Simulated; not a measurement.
Runs of the program on RhN. Symmetry: F-43m, No. 216, cubic system. Conventional cell: a = 4.862 Å, b = 4.862 Å, c = 4.862 Å, α = 90.00°, β = 90.00°, γ = 90.00°. Rh (site symmetry -43m) has 4 N at 2.11 Å as nearest neighbours. N (site symmetry -43m) has 4 Rh at 2.11 Å as nearest neighbours. The cell comes from a database or a generator and needn't be the stable form of this composition.

```tsv
level	spin	U	cutoff (eV)	gap on the mesh (eV)	pressure (GPa)	moment (μB)
LDA+U	collinear, random start	Rh d U = 8 eV	420	none	-15.2	1.63
LDA+U	collinear, ferromagnetic start	Rh d U = 8 eV	420	none	-15.2	1.63
r2SCAN+U	collinear, program default start	Rh d U = 5 eV	500	none	(a)	0.99
LDA+U	collinear, program default start	Rh d U = 8 eV	420	none	-15.2	1.63
LDA+U	non-collinear, random start, SOC	Rh d U = 6 eV	420	none	-30.8	-
```

Alike in all rows: task single point; potentials or basis built-in PAW; cell as given; k mesh 7 × 7 × 7; smearing gaussian 0.05 eV.

Task: Fill in the values left out.

Result: (a) -20.0.

Caveats: the magnetic or orbital state may not be the lowest; the PAW data sets come from PBE, with cores solved anew for the run's functional, which leaves a small shift of forces and pressure; moments are unreliable in this version under spin-orbit coupling with a hybrid or U, so they aren't listed (some runs); the pressure on the cell as given is tens of GPa (some runs); the thresholds are loose for stress (some runs).

A k mesh can miss the band edges, and rows without SOC leave out spin-orbit coupling on Rh.

A gap of «none» marks a metal or a gap under the smearing width.

Wall times with 2 atoms in the input: LDA+U single point (3 runs), 12 to 17 s each; r2SCAN+U single point, 22 s; LDA+U single point with spin-orbit coupling, 8.6 min. They ran on one thread of Intel Xeon at 2.3 GHz. Launch command: `dft run input.yaml --threads 1 --pin off --max-ram 3584MiB --backend cpu --events-out ev --progress --plain --runs-dir out`. The times give a sense of scale, and aren't a controlled comparison. The hosts were shared with other jobs. The program was a development build.
